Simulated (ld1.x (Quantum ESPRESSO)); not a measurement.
# A TM potential for Sm, from input to tests

Task: generate the file, and judge it by its errors in other configurations, its logarithmic derivatives, its ghosts and its cutoff.

The numbers are computed with ld1.x (Quantum ESPRESSO) 7.5 (PBE, scalar-relativistic, spin-unpolarised reference atom).

### Step 1. The design

Typed settings, in words:

```
element                        : samarium (Sm, Z = 62)
type                           : norm-conserving Troullier–Martins (Kleinman–Bylander form)
frozen core                    : [Kr] 4d10
valence charge                 : 16
reference configuration        : 4f6 5s2 5p6 5d0 6s2 6p0
partial waves                  : 5p (bound): rc 2.00 bohr; 5d (bound, empty): rc 3.25 bohr; 4f (bound): rc 1.45 bohr; 5s (bound): rc 1.95 bohr
occupied shells without a wave : 6s
local potential                : the s channel
core correction                : not asked for
```

The nodes and maxima of the atom's own shells, from an earlier all-electron run, set the scale for the radii.

All-electron outer shells of the reference configuration (PBE, scalar-relativistic, ld1.x):

```csv
shell,level (eV),outermost node (bohr),outermost maximum (bohr)
4p,-247.47,0.30,0.56
4d,-128.80,0.28,0.59
5s,-43.27,0.69,1.27
5p,-23.23,0.73,1.43
6s,-3.58,1.70,3.66
4f,-2.47,–,0.61
5d,-1.68,0.84,2.17
6p,-1.21,2.06,4.94
```

### Step 2. Generation

Input file Sm.in:

```
 &input
   title='Sm', zed=62., rel=1, dft='PBE', iswitch=3,
   config='[Xe] 4f6 5d0 6s2 6p0',
   nld=4, rlderiv=3.55, eminld=-5.0, emaxld=5.0, deld=0.02
 /
 &inputp
   pseudotype=2, tm=.true., lloc=0,
   nlcc=.false.,
   file_pseudopw='Sm.UPF', file_wfcaegen='ae.wfc', file_wfcncgen='nc.wfc', file_beta='beta', file_chi='chi'
 /
4
5P  2  1   6.00   0.00  2.00  2.00  0.0
5D  3  2   0.00   0.00  3.25  3.25  0.0
4F  4  3   6.00   0.00  1.45  1.45  0.0
5S  1  0   2.00   0.00  1.95  1.95  0.0
 &test
   configts(1)='4f6 5s2 5p6 5d0 6s2 6p0'
 /
```

On the command line:

```console
$ ld1.x < Sm.in > Sm.out
```

The output, Sm.out (without the banner and most projector matrices):

```text
     Program LD1 v.7.5
     --------------------------- All-electron run ----------------------------

     Sm
     scalar relativistic calculation

     atomic number is 62.00
     dft =PBE   lsd =0 sic =0 latt =0  beta=0.20 tr2=1.0E-14
     Exchange-correlation= PBE
                           (   1   4   3   4   0   0   0)
     mesh =1259 r(mesh) =  99.27220 a.u. xmin = -7.00 dx = 0.01250
     1 Ry =  13.60569312 eV, c = 137.03599908

     n l     nl                  e(Ry)          e(Ha)          e(eV)
     1 0     1S 1( 2.00)     -3430.9348     -1715.4674    -46680.2466
     2 0     2S 1( 2.00)      -560.6449      -280.3224     -7627.9623
     2 1     2P 1( 6.00)      -500.0836      -250.0418     -6803.9843
     3 0     3S 1( 2.00)      -122.8350       -61.4175     -1671.2552
     3 1     3P 1( 6.00)      -103.9062       -51.9531     -1413.7157
     4 0     4S 1( 2.00)       -24.4078       -12.2039      -332.0844
     4 1     4P 1( 6.00)       -18.1886        -9.0943      -247.4685
     3 2     3D 1(10.00)       -78.2939       -39.1469     -1065.2424
     5 0     5S 1( 2.00)        -3.1802        -1.5901       -43.2685
     5 1     5P 1( 6.00)        -1.7074        -0.8537       -23.2302
     4 2     4D 1(10.00)        -9.4665        -4.7333      -128.7985
     4 3     4F 1( 6.00)        -0.1815        -0.0908        -2.4700
     5 2     5D 1( 0.00)        -0.1236        -0.0618        -1.6818
     6 0     6S 1( 2.00)        -0.2633        -0.1316        -3.5822
     6 1     6P 1( 0.00)        -0.0888        -0.0444        -1.2080

     final scf error:  7.8E-15 reached in  28 iterations

     Etot =  -20854.432852 Ry,  -10427.216426 Ha, -283739.013644 eV

     Ekin =   22293.799343 Ry,   11146.899671 Ha,  303322.592400 eV
     Encl =  -50769.955657 Ry,  -25384.977828 Ha, -690760.436536 eV
     Eh   =    8092.225354 Ry,    4046.112677 Ha,  110100.334842 eV
     Exc  =    -470.501892 Ry,    -235.250946 Ha,   -6401.504350 eV

     normalization and overlap integrals

     s(1S/1S) =  1.000000  <r> =   0.0227  <r2> =    0.0007  r(max) =   0.0144
     s(2S/2S) =  1.000000  <r> =   0.0970  <r2> =    0.0111  r(max) =   0.0819
     s(2P/2P) =  1.000000  <r> =   0.0855  <r2> =    0.0089  r(max) =   0.0662
     s(3S/3S) =  1.000000  <r> =   0.2549  <r2> =    0.0742  r(max) =   0.2341
     s(3P/3P) =  1.000000  <r> =   0.2533  <r2> =    0.0743  r(max) =   0.2283
     s(4S/4S) =  1.000000  <r> =   0.5791  <r2> =    0.3785  r(max) =   0.5408
     s(4P/4P) =  1.000000  <r> =   0.6132  <r2> =    0.4276  r(max) =   0.5615
     s(3D/3D) =  1.000000  <r> =   0.2310  <r2> =    0.0627  r(max) =   0.1869
     s(5S/5S) =  1.000000  <r> =   1.4099  <r2> =    2.2375  r(max) =   1.2654
     s(5P/5P) =  1.000000  <r> =   1.6611  <r2> =    3.1415  r(max) =   1.4339
     s(4D/4D) =  1.000000  <r> =   0.6707  <r2> =    0.5221  r(max) =   0.5903
     s(4F/4F) =  1.000000  <r> =   1.0194  <r2> =    1.4728  r(max) =   0.6129
     s(5D/5D) =  1.000000  <r> =   3.3473  <r2> =   14.1568  r(max) =   2.1660
     s(6S/6S) =  1.000000  <r> =   4.3206  <r2> =   21.2266  r(max) =   3.6615
     s(6P/6P) =  1.000000  <r> =   6.0658  <r2> =   42.3694  r(max) =   4.9425

     ------------------------ End of All-electron run ------------------------

     --------------------- Generating NC pseudopotential ---------------------

      Generating local pot.: lloc=0, matching radius rcloc =   1.9500

      Wfc   5P  rcut= 2.009  Using Troullier-Martins method

      Wfc   5D  rcut= 3.231  Using Troullier-Martins method

      Wfc   4F  rcut= 1.452  Using Troullier-Martins method

     ------------------- End of pseudopotential generation -------------------

     [... the all-electron block is printed once more ...]


     Computing logarithmic derivative in   3.54889

       Warning: n=4, l=3 expected 0 nodes, found 1
       Setting wfc to zero for this iteration
       (This warning will only be printed once per wavefunction)

     Computing logarithmic derivative in   3.54889
     Computing the partial wave expansion
       no projector for channel:   0
     R is outside the sphere for l=    1 j= 0.00
     R is outside the sphere for l=    2 j= 0.00
     R is outside the sphere for l=    3 j= 0.00

     ---------------------- Testing the pseudopotential ----------------------

     Sm
     scalar relativistic calculation

     atomic number is 62.00   valence charge is 16.00
     dft =PBE   lsd =0 sic =0 latt =0  beta=0.20 tr2=1.0E-14
     mesh =1259 r(mesh) =  99.27220 xmin = -7.00 dx = 0.01250

     n l     nl             e AE (Ry)        e PS (Ry)    De AE-PS (Ry)
     4 3     4F   1( 6.00)       -0.18154       -0.18154       -0.00001
     1 0     5S   1( 2.00)       -3.18018       -3.18018        0.00000
     2 1     5P   1( 6.00)       -1.70739       -1.70739        0.00001
     3 2     5D   1( 0.00)       -0.12361       -0.12361       -0.00000
     2 0     6S   1( 2.00)       -0.26329       -0.28707        0.02378  !
     3 1     6P   1( 0.00)       -0.08879       -0.08963        0.00085

     eps = 9.6E-15  iter = 15

     Etot =  -20854.432852 Ry,  -10427.216426 Ha, -283739.013644 eV
     Etotps =  -160.170640 Ry,     -80.085320 Ha,   -2179.232569 eV

     Ekin =     153.569837 Ry,      76.784918 Ha,    2089.424070 eV
     Encl =    -326.649469 Ry,    -163.324734 Ha,   -4444.292431 eV
     Ehrt =     147.397240 Ry,      73.698620 Ha,    2005.441611 eV
     Ecxc =     -18.274999 Ry,      -9.137500 Ha,    -248.644034 eV
     Epseu=    -116.213248 Ry,     -58.106624 Ha,   -1581.161784 eV

     ---------------------- End of pseudopotential test ----------------------
```

It took 2.8 s on 1 thread of Neoverse-V2, shared host. (Generation and the later configuration tests together.)

All-electron and pseudo partial waves u(r) = r·R(r), from the program's wave files:

```
r (bohr)   4f AE   4f PS
   0.163  0.2072  0.0241
   0.325  0.6850  0.2728
   0.488  0.9554  0.7797
   0.650  1.0010  1.1208
   0.813  0.9351  1.0974
   0.975  0.8330  0.9103
   1.138  0.7269  0.7430
   1.300  0.6298  0.6305
   1.463  0.5437  0.5437
   1.625  0.4695  0.4695
   1.788  0.4057  0.4057
   1.950  0.3516  0.3516
   2.113  0.3053  0.3053
   2.275  0.2663  0.2663
   2.438  0.2330  0.2330
   2.600  0.2048  0.2048
   2.763  0.1806  0.1806
   2.925  0.1601  0.1601
   3.088  0.1423  0.1423
   3.250  0.1271  0.1271
   3.413  0.1139  0.1139
   3.575  0.1024  0.1024
   3.738  0.0924  0.0924
   3.900  0.0835  0.0835
   4.063  0.0756  0.0756
   4.225  0.0687  0.0687
```

[end of part 1 of 2]
